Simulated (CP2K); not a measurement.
# CH4ClGe (SMILES [CH2][GeH2][Cl]) at PM6

What is the energy difference between two shapes of CH4ClGe at PM6? 

The results are computed with CP2K 2026.2.

1 further run of the same task is left out (it didn't finish).

## 1. Starting point

CH4ClGe has 7 atoms, charge 0, and is taken as a doublet. SMILES: `[CH2][GeH2][Cl]`. The shape comes from GFN2-xTB, which is rough for such elements, and wasn't checked as a minimum. This is one conformer, not always the lowest.

Bond lengths: C1–Ge2 1.908 Å, Ge2–Cl3 2.118 Å, C1–H4 1.077 Å, C1–H5 1.076 Å, Ge2–H6 1.505 Å, Ge2–H7 1.505 Å. Angles: C1–Ge2–Cl3 108.2°, C1–Ge2–H6 112.2°, C1–Ge2–H7 112.2°, Cl3–Ge2–H6 107.0°, Cl3–Ge2–H7 106.6°, Ge2–C1–H4 122.1°, Ge2–C1–H5 122.3°, H6–Ge2–H7 110.2°, H4–C1–H5 115.3°.

## 2. Energy and gradient at PM6

File run.inp:

```
&GLOBAL
    PROJECT run
    RUN_TYPE ENERGY_FORCE
    PRINT_LEVEL MEDIUM
&END
&FORCE_EVAL
    METHOD Quickstep
    &DFT
        MULTIPLICITY 2
        LSD T
        &QS
            METHOD PM6
            EPS_DEFAULT 1.0E-10
            &SE
                &COULOMB
                    CUTOFF [angstrom] 50
                    RC_RANGE [angstrom] 0
                &END
                &EXCHANGE
                    CUTOFF [angstrom] 50
                    RC_RANGE [angstrom] 0
                &END
            &END
        &END
        &POISSON
            PERIODIC NONE
            POISSON_SOLVER ANALYTIC
        &END
        &SCF
            SCF_GUESS ATOMIC
            EPS_SCF 1.0E-06
            MAX_SCF 50
            &OT
                MINIMIZER DIIS
                PRECONDITIONER FULL_ALL
            &END
            &OUTER_SCF
                EPS_SCF 1.0E-06
                MAX_SCF 5
            &END
        &END
        &PRINT
            &MOMENTS
                PERIODIC F
                REFERENCE COM
                MAX_MOMENT 1
            &END
            &MO_CUBES
                NLUMO 5
                NHOMO -1
                WRITE_CUBE F
            &END
            &HIRSHFELD OFF
            &END
        &END
    &END
    &SUBSYS
        &CELL
            ABC 15.8 14.7 15.4
            PERIODIC NONE
        &END
        &COORD
            C      6.820025     7.380985     6.905155
            Ge     8.389315     7.352195     7.989435
            Cl     9.794495     8.701355     7.157275
            H      6.736245     6.797475     6.004355
            H      6.005505     8.058655     7.091655
            H      8.116135     7.812155     9.395645
            H      9.047575     5.998645     8.003075
        &END
    &END
    &PRINT
        &FORCES ON
        &END
    &END
&END
```

Launch:

```
$ OMP_NUM_THREADS=1 cp2k.psmp -i run.inp > run.out 2>&1
```

The log of the run:

```text
CP2K| version string:                                       CP2K version 2026.2
[...]
 GLOBAL| Method name                                                        CP2K
[...]
 GLOBAL| Run type                                                   ENERGY_FORCE
[...]
                             - Atoms:                                          7
[...]
                             - Spherical basis functions:                     21
[...]
 Number of electrons:                                                         10
[...]
     1 OT DIIS     0.15E+00    0.0     0.17323977       -15.6021827624 -1.56E+01
[...]
     7 OT DIIS     0.15E+00    0.0     0.00000055       -18.7770530699 -3.55E-10
  *** SCF run converged in     7 steps ***
  Core-core repulsion energy [eV]:                            739.17497688262017
  Core Hamiltonian energy [eV]:                              -800.12791941178716
  Two-electron integral energy [eV]:                         -899.99331250168939
  Electronic energy [eV]:                                   -1250.12457566263174
  Total energy [eV]:                                         -510.94959878001168
  Atomic reference energy [eV]:                               511.35751601085434
  Heat of formation [kcal/mol]:                                 9.40679555860078
[...]
 SE_DIPOLE| Moment [Debye]          1.55601703       1.60421858      -1.06840343
 SE_DIPOLE| Derivative [a.u.]       0.00000000       0.00000000       0.00000000
 *** WARNING in qs_scf_post_se.F:140 :: Printing of MO cube files not ***
 *** implemented for Semi-Empirical method.                           ***
 ENERGY| Total FORCE_EVAL ( QS ) energy [hartree]            -18.777053069963511
 FORCES| Atomic forces [hartree/bohr]
 FORCES|   Atom     x               y               z               |f|
 FORCES|      1  8.21688210E-03  3.73722263E-03  3.82274295E-04   9.03493874E-03
 FORCES|      2 -2.05517448E-02 -1.34801565E-02  3.63609622E-03   2.48457245E-02
 FORCES|      3  9.87489584E-03  1.11143457E-02 -7.79638875E-03   1.67876718E-02
 FORCES|      4  3.46019775E-04  7.83527881E-04  3.86640202E-03   3.96014017E-03
 FORCES|      5  2.36063797E-03 -2.86664637E-03  7.55688291E-04   3.78963557E-03
 FORCES|      6 -2.24033531E-03  4.78075086E-03  2.95566972E-03   6.05067472E-03
 FORCES|      7  1.99364439E-03 -4.06904420E-03 -3.79974180E-03   5.91352487E-03
 FORCES| Sum    -5.55111512E-17 -3.81639165E-17 -3.12250226E-16
 FORCES| Total atomic force                                       3.19434149E-16
[...]
```

It took 0.8 s on 1 thread of Arm Neoverse V2, shared host.

## 3. The distorted shape at the same level

File gas.inp:

```
&GLOBAL
   PROJECT gas
   RUN_TYPE ENERGY_FORCE
   PRINT_LEVEL MEDIUM
&END

&FORCE_EVAL
   METHOD QS
   &DFT
      MULTIPLICITY 2
      UKS T
      &QS
         METHOD PM6
         EPS_DEFAULT 1.0E-10
         &SE
            &COULOMB
               CUTOFF [angstrom] 50
               RC_RANGE [angstrom] 0
            &END
            &EXCHANGE
               CUTOFF [angstrom] 50
               RC_RANGE [angstrom] 0
            &END
         &END
      &END
      &POISSON
         PERIODIC NONE
         POISSON_SOLVER ANALYTIC
      &END
      &SCF
         SCF_GUESS ATOMIC
         EPS_SCF 1.0E-06
         MAX_SCF 50
         &OT
            MINIMIZER DIIS
            PRECONDITIONER FULL_ALL
         &END
         &OUTER_SCF
            EPS_SCF 1.0E-06
            MAX_SCF 5
         &END
      &END
      &PRINT
         &MOMENTS
            PERIODIC F
            REFERENCE COM
            MAX_MOMENT 1
         &END
         &MO_CUBES
            NLUMO 5
            NHOMO -1
            WRITE_CUBE F
         &END
         &HIRSHFELD OFF
         &END
      &END
   &END
   &SUBSYS
      &CELL
         ABC 15.7 14.7 15.4
         PERIODIC NONE
      &END
      &COORD
         C      6.673976     7.279608     6.879460
         Ge     8.254405     7.239802     7.834919
         Cl     9.677378     8.717880     6.971052
         H      6.668542     6.736494     5.975432
         H      6.022622     8.021899     7.098628
         H      8.125802     7.661144     9.424568
         H      8.881620     5.982120     7.936754
      &END
   &END
   &PRINT
      &FORCES ON
      &END
   &END
&END
```

Launch:

```
$ OMP_NUM_THREADS=1 cp2k.psmp -i gas.inp -o gas.out
```

The log of the run:

```text
CP2K| version string:                                       CP2K version 2026.2
[...]
 GLOBAL| Method name                                                        CP2K
[...]
 GLOBAL| Run type                                                   ENERGY_FORCE
[...]
                             - Atoms:                                          7
[...]
                             - Spherical basis functions:                     21
[...]
 Number of electrons:                                                         10
[...]
     1 OT DIIS     0.15E+00    0.0     0.17561898       -15.5551282495 -1.56E+01
[...]
     7 OT DIIS     0.15E+00    0.0     0.00000090       -18.7593759137 -1.01E-09
  *** SCF run converged in     7 steps ***
  Core-core repulsion energy [eV]:                            737.36867928109700
  Core Hamiltonian energy [eV]:                              -801.18976978479361
  Two-electron integral energy [eV]:                         -893.29497678643884
  Electronic energy [eV]:                                   -1247.83725817801292
  Total energy [eV]:                                         -510.46857889691609
  Atomic reference energy [eV]:                               511.35751601085434
  Heat of formation [kcal/mol]:                                20.49937845968482
[...]
 SE_DIPOLE| Moment [Debye]          1.71320977       1.86136157      -1.16883926
 SE_DIPOLE| Derivative [a.u.]       0.00000000       0.00000000       0.00000000
 *** WARNING in qs_scf_post_se.F:140 :: Printing of MO cube files not ***
 *** implemented for Semi-Empirical method.                           ***
 ENERGY| Total FORCE_EVAL ( QS ) energy [hartree]            -18.759375913882845
 FORCES| Atomic forces [hartree/bohr]
 FORCES|   Atom     x               y               z               |f|
 FORCES|      1  2.80038112E-02 -3.79307843E-03 -6.12897585E-03   2.89165218E-02
 FORCES|      2  1.29230655E-03  4.41348147E-02  5.22746554E-02   6.84265411E-02
 FORCES|      3 -1.00537095E-02 -9.13082678E-03  4.29642610E-03   1.42445902E-02
 FORCES|      4 -1.16334482E-02 -6.06724546E-03 -9.17714947E-03   1.60115164E-02
 FORCES|      5 -3.10216466E-02  1.76977117E-02  1.72527103E-03   3.57565115E-02
 FORCES|      6 -6.84821184E-04 -1.31965690E-03 -3.73467570E-02   3.73763392E-02
 FORCES|      7  2.40975078E-02 -4.15217189E-02 -5.64347024E-03   4.83383055E-02
 FORCES| Sum    -7.04297731E-16  9.71445147E-17 -2.01227923E-16
 FORCES| Total atomic force                                       7.38894463E-16
[...]
```

Run time: 0.8 s. Hardware: 1 thread of Arm Neoverse V2, shared host.

## 4. Outcome

At PM6:

| quantity | value |
| --- | --- |
| first shape: total energy | -18.77705 Eh |
| first shape: dipole moment | 2.48 D |
| first shape: heat of formation at this unrelaxed shape | 9.4 kcal/mol |
| first shape: largest force on an atom | 1.278 eV/Å |
| distorted shape: total energy | -18.75938 Eh |
| distorted shape: dipole moment | 2.79 D |
| distorted shape: heat of formation at this unrelaxed shape | 20.5 kcal/mol |
| distorted shape: largest force on an atom | 3.519 eV/Å |
| energy change with the atoms displaced | 0.481 eV |

**Reading.** With the atoms displaced the energy rises by 0.48 eV (46.4 kJ/mol). The first shape isn't relaxed at this level, so the change isn't measured from a minimum. The largest force (first shape) is 1.28 eV/Å: the shape isn't a stationary point for this species at this level.
